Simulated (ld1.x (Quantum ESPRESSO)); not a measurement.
# A PAW potential for promethium, from input to tests

Aim: build the potential from the settings below, then test how well it stands in for the atom: other configurations, scattering, ghost states and the plane-wave cutoff that it needs.

Method: ld1.x (Quantum ESPRESSO) 7.5, PBE, scalar-relativistic.

## Step 1: Starting point

The settings as typed:

- element: promethium (Pm, Z = 61)
- type: PAW
- frozen core: [Kr] 4d10
- valence charge: 15
- reference configuration: 4f5 5s2 5p6 5d0 6s2 6p0
- partial waves: 5s (bound): rcut 2.05, rcutus 2.70 bohr; 6s (bound): rcut 2.05, rcutus 2.70 bohr; 5p (bound): rcut 2.25, rcutus 2.75 bohr; 6p (bound, empty): rcut 2.25, rcutus 2.75 bohr; 5d (bound, empty): rcut 3.35, rcutus 4.60 bohr; 5d channel at 1.35 Ry: rcut 3.35, rcutus 4.60 bohr; 4f (bound): rcut 1.35, rcutus 1.75 bohr; 4f channel at 2.65 Ry: rcut 1.35, rcutus 1.75 bohr
- local potential: all-electron potential smoothed inside 2.00 bohr (lloc = -1)
- core correction: Bessel-smoothed model core, default radius (core density twice the valence density)
- augmentation charge: PSQ, inside the norm-conserving radii

The outer shells as boxes (Hund's rule for the drawing; the calculation is spin-unpolarised):

```
[Kr] core
4d [↑↓][↑↓][↑↓][↑↓][↑↓]
4f [↑ ][↑ ][↑ ][↑ ][↑ ][  ][  ]
5s [↑↓]
5p [↑↓][↑↓][↑↓]
5d [  ][  ][  ][  ][  ]
6s [↑↓]
6p [  ][  ][  ]
```

The nodes and maxima of the atom's own shells, from an earlier all-electron run, set the scale for the radii.

All-electron outer shells of the reference configuration (PBE, scalar-relativistic, ld1.x):

| shell | level (eV) | outermost node (bohr) | outermost maximum (bohr) |
| --- | --- | --- | --- |
| 4p | -236.70 | 0.31 | 0.58 |
| 4d | -122.76 | 0.29 | 0.60 |
| 5s | -41.87 | 0.70 | 1.29 |
| 5p | -22.67 | 0.75 | 1.46 |
| 6s | -3.54 | 1.74 | 3.72 |
| 4f | -2.15 | – | 0.64 |
| 5d | -1.80 | 0.86 | 2.20 |
| 6p | -1.22 | 2.10 | 5.02 |

## Step 2: The generation run

Contents of Pm.in:

```
 &input
   title='Pm', zed=61., rel=1, dft='PBE', iswitch=3,
   config='[Xe] 4f5 5d0 6s2 6p0',
   nld=4, rlderiv=5.00, eminld=-5.0, emaxld=5.0, deld=0.02
 /
 &inputp
   pseudotype=3, lpaw=.true., tm=.true., lloc=-1, rcloc=2.00,
   nlcc=.true., new_core_ps=.true.,
   which_augfun='PSQ', rmatch_augfun_nc=.true.,
   file_pseudopw='Pm.UPF', file_wfcaegen='ae.wfc', file_wfcncgen='nc.wfc', file_beta='beta', file_chi='chi', file_wfcusgen='us.wfc'
 /
8
5S  1  0   2.00   0.00  2.05  2.70  0.0
6S  2  0   2.00   0.00  2.05  2.70  0.0
5P  2  1   6.00   0.00  2.25  2.75  0.0
6P  3  1   0.00   0.00  2.25  2.75  0.0
5D  3  2   0.00   0.00  3.35  4.60  0.0
5D  3  2   0.00   1.35  3.35  4.60  0.0
4F  4  3   5.00   0.00  1.35  1.75  0.0
4F  4  3   0.00   2.65  1.35  1.75  0.0
 &test
   configts(1)='4f5 5s2 5p6 5d0 6s2 6p0'
 /
```

The run is started by

```console
$ ld1.x < Pm.in > Pm.out
```

The output, Pm.out (without the banner and most projector matrices):

```text
     Program LD1 v.7.5
     --------------------------- All-electron run ----------------------------

     Pm
     scalar relativistic calculation

     atomic number is 61.00
     dft =PBE   lsd =0 sic =0 latt =0  beta=0.20 tr2=1.0E-14
     Exchange-correlation= PBE
                           (   1   4   3   4   0   0   0)
     mesh =1259 r(mesh) = 100.89962 a.u. xmin = -7.00 dx = 0.01250
     1 Ry =  13.60569312 eV, c = 137.03599908

     n l     nl                  e(Ry)          e(Ha)          e(eV)
     1 0     1S 1( 2.00)     -3309.2406     -1654.6203    -45024.5119
     2 0     2S 1( 2.00)      -538.0379      -269.0189     -7320.3782
     2 1     2P 1( 6.00)      -480.4554      -240.2277     -6536.9290
     3 0     3S 1( 2.00)      -117.3281       -58.6640     -1596.3299
     3 1     3P 1( 6.00)       -99.2502       -49.6251     -1350.3677
     4 0     4S 1( 2.00)       -23.3280       -11.6640      -317.3940
     4 1     4P 1( 6.00)       -17.3969        -8.6985      -236.6970
     3 2     3D 1(10.00)       -74.4846       -37.2423     -1013.4152
     5 0     5S 1( 2.00)        -3.0775        -1.5388       -41.8717
     5 1     5P 1( 6.00)        -1.6663        -0.8331       -22.6710
     4 2     4D 1(10.00)        -9.0225        -4.5113      -122.7576
     4 3     4F 1( 5.00)        -0.1582        -0.0791        -2.1523
     5 2     5D 1( 0.00)        -0.1325        -0.0662        -1.8027
     6 0     6S 1( 2.00)        -0.2603        -0.1302        -3.5419
     6 1     6P 1( 0.00)        -0.0897        -0.0448        -1.2198

     final scf error:  5.3E-15 reached in  32 iterations

     Etot =  -20041.139296 Ry,  -10020.569648 Ha, -272673.591103 eV

     Ekin =   21377.325812 Ry,   10688.662906 Ha,  290853.334783 eV
     Encl =  -48731.525912 Ry,  -24365.762956 Ha, -663026.186974 eV
     Eh   =    7770.315099 Ry,    3885.157549 Ha,  105720.522701 eV
     Exc  =    -457.254295 Ry,    -228.627147 Ha,   -6221.261614 eV

     normalization and overlap integrals

     s(1S/1S) =  1.000000  <r> =   0.0232  <r2> =    0.0007  r(max) =   0.0148
     s(2S/2S) =  1.000000  <r> =   0.0990  <r2> =    0.0116  r(max) =   0.0843
     s(2P/2P) =  1.000000  <r> =   0.0871  <r2> =    0.0093  r(max) =   0.0673
     s(3S/3S) =  1.000000  <r> =   0.2605  <r2> =    0.0775  r(max) =   0.2379
     s(3P/3P) =  1.000000  <r> =   0.2588  <r2> =    0.0776  r(max) =   0.2350
     s(4S/4S) =  1.000000  <r> =   0.5929  <r2> =    0.3966  r(max) =   0.5497
     s(4P/4P) =  1.000000  <r> =   0.6278  <r2> =    0.4481  r(max) =   0.5779
     s(3D/3D) =  1.000000  <r> =   0.2362  <r2> =    0.0657  r(max) =   0.1924
     s(5S/5S) =  1.000000  <r> =   1.4405  <r2> =    2.3351  r(max) =   1.2861
     s(5P/5P) =  1.000000  <r> =   1.6938  <r2> =    3.2647  r(max) =   1.4574
     s(4D/4D) =  1.000000  <r> =   0.6882  <r2> =    0.5498  r(max) =   0.6000
     s(4F/4F) =  1.000000  <r> =   1.0687  <r2> =    1.6306  r(max) =   0.6387
     s(5D/5D) =  1.000000  <r> =   3.3295  <r2> =   13.9176  r(max) =   2.2015
     s(6S/6S) =  1.000000  <r> =   4.3769  <r2> =   21.7639  r(max) =   3.7215
     s(6P/6P) =  1.000000  <r> =   6.1009  <r2> =   42.8032  r(max) =   5.0235

     ------------------------ End of All-electron run ------------------------

     --------------------- Generating PAW atomic setup --------------------

      Generating local potential from pseudized AE potential:
      Matching radius rcloc =   2.0000

      Local pseudo, rcloc= 1.992 Estimated cut-off energy=     6.32 Ry

      Computing core charge for nlcc:

       r > 0.94 : true rho core
      Core charge pseudized with two Bessel functions
      Integrated core pseudo-charge :  24.57
      Wfc-us  5S rcutus= 2.689  Estimated cut-off energy=     7.92 Ry
      Wfc-us  6S rcutus= 2.689  Estimated cut-off energy=    16.13 Ry
      Wfc-us  5P rcutus= 2.757  Estimated cut-off energy=    11.29 Ry
      Wfc-us  6P rcutus= 2.757  Estimated cut-off energy=    20.94 Ry
      Wfc-us  5D rcutus= 4.545  Estimated cut-off energy=     5.63 Ry
      Wfc-us  5D rcutus= 4.545  Estimated cut-off energy=     6.41 Ry
      Wfc-us  4F rcutus= 1.758  Estimated cut-off energy=    51.48 Ry
      Wfc-us  4F rcutus= 1.758  Estimated cut-off energy=    45.80 Ry

     Required augmentation: PSQ   radius:    4.600000
      Problem with multipole  3  1:  8  3 l3=  4      0.0000102

     Q pseudized with Bessel functions
     Expected ecutrho=     337.5531 due to l1=  2   l2=  3

     Estimated PAW energy = -568.886062 Ryd

     The PAW screened D coefficients
     3.24756     3.57449     0.00000     0.00000     0.00000     0.00000
     0.00000     0.00000
     3.57449     2.56121     0.00000     0.00000     0.00000     0.00000
     0.00000     0.00000
     0.00000     0.00000     0.32414     0.72965     0.00000     0.00000
     0.00000     0.00000
     0.00000     0.00000     0.72965     0.36546     0.00000     0.00000
     0.00000     0.00000
     0.00000     0.00000     0.00000     0.00000    -0.10439     0.03767
     0.00000     0.00000
     0.00000     0.00000     0.00000     0.00000     0.03767     0.19304
     0.00000     0.00000
     0.00000     0.00000     0.00000     0.00000     0.00000     0.00000
    -1.39703     0.27057
     0.00000     0.00000     0.00000     0.00000     0.00000     0.00000
     0.27057     0.59979

     The PAW descreened D coefficients (US)
     1.48739     0.02906     0.00000     0.00000     0.00000     0.00000
     0.00000     0.00000
     0.02906    -0.91014     0.00000     0.00000     0.00000     0.00000
     0.00000     0.00000
     0.00000     0.00000     1.20041    -0.08355     0.00000     0.00000
     0.00000     0.00000
     0.00000     0.00000    -0.08355    -0.70950     0.00000     0.00000
     0.00000     0.00000
     0.00000     0.00000     0.00000     0.00000     1.07079     1.19896
     0.00000     0.00000
     0.00000     0.00000     0.00000     0.00000     1.19896     1.18292
     0.00000     0.00000
     0.00000     0.00000     0.00000     0.00000     0.00000     0.00000
     5.02325     3.82737
     0.00000     0.00000     0.00000     0.00000     0.00000     0.00000
     3.82737     2.40430

     ------------------- End of pseudopotential generation -------------------

     [... the all-electron block is printed once more ...]


     Computing logarithmic derivative in   4.99229
     Computing logarithmic derivative in   4.99229
     Computing the partial wave expansion
     R is outside the sphere for l=    0 j= 0.00
     R is outside the sphere for l=    0 j= 0.00
     R is outside the sphere for l=    1 j= 0.00
     R is outside the sphere for l=    1 j= 0.00
     R is outside the sphere for l=    2 j= 0.00
     R is outside the sphere for l=    2 j= 0.00
     R is outside the sphere for l=    3 j= 0.00
     R is outside the sphere for l=    3 j= 0.00

     ---------------------- Testing the pseudopotential ----------------------

     Pm
     scalar relativistic calculation

     atomic number is 61.00   valence charge is 15.00
     dft = SLA  PW   PBX  PBC   lsd =0 sic =0 latt =0  beta=0.20 tr2=1.0E-14
     mesh =1259 r(mesh) = 100.89962 xmin = -7.00 dx = 0.01250

     n l     nl             e AE (Ry)        e PS (Ry)    De AE-PS (Ry)
     4 3     4F   1( 5.00)       -0.15819       -0.15827        0.00008
     1 0     5S   1( 2.00)       -3.07751       -3.07758        0.00006
     2 1     5P   1( 6.00)       -1.66629       -1.66634        0.00006
     3 2     5D   1( 0.00)       -0.13249       -0.13253        0.00004
     2 0     6S   1( 2.00)       -0.26032       -0.26035        0.00003
     3 1     6P   1( 0.00)       -0.08965       -0.08968        0.00002

     eps = 7.1E-16  iter =  9

     Etot =  -20041.139296 Ry,  -10020.569648 Ha, -272673.591103 eV
     Etotps =  -568.886068 Ry,    -284.443034 Ha,   -7740.089265 eV

     Ekin =     265.845701 Ry,     132.922851 Ha,    3617.015030 eV
     Encl =    -500.973692 Ry,    -250.486846 Ha,   -6816.094320 eV
     Ehrt =     123.496099 Ry,      61.748049 Ha,    1680.250021 eV
     Ecxc =    -457.254176 Ry,    -228.627088 Ha,   -6221.259995 eV
     (Ecc =     -80.951271 Ry,     -40.475636 Ha,   -1101.398155 eV)

     ---------------------- End of pseudopotential test ----------------------
```

Wall time 2.9 s (1 thread of Neoverse-V2, shared host). This counts the later configuration tests of the new file too.

All-electron and pseudo partial waves u(r) = r·R(r), from the program's wave files:

```
r (bohr)    6s AE    6s PS
   0.230   0.0843   0.3005
   0.460  -0.1512   0.5368
   0.690   0.0054   0.6632
   0.920   0.1940   0.6639
   1.150   0.2461   0.5549
   1.380   0.1870   0.3749
   1.610   0.0716   0.1705
   1.840  -0.0597  -0.0195
   2.070  -0.1837  -0.1738
   2.300  -0.2897  -0.2893
   2.530  -0.3747  -0.3748
   2.760  -0.4391  -0.4391
   2.990  -0.4851  -0.4851
   3.220  -0.5157  -0.5157
   3.450  -0.5333  -0.5333
   3.680  -0.5402  -0.5402
   3.910  -0.5381  -0.5381
   4.140  -0.5286  -0.5286
   4.370  -0.5134  -0.5134
   4.600  -0.4936  -0.4936
   4.830  -0.4706  -0.4706
   5.060  -0.4452  -0.4452
   5.290  -0.4185  -0.4185
   5.520  -0.3913  -0.3913
   5.750  -0.3640  -0.3640
   5.980  -0.3373  -0.3373
```

[end of part 1 of 2]
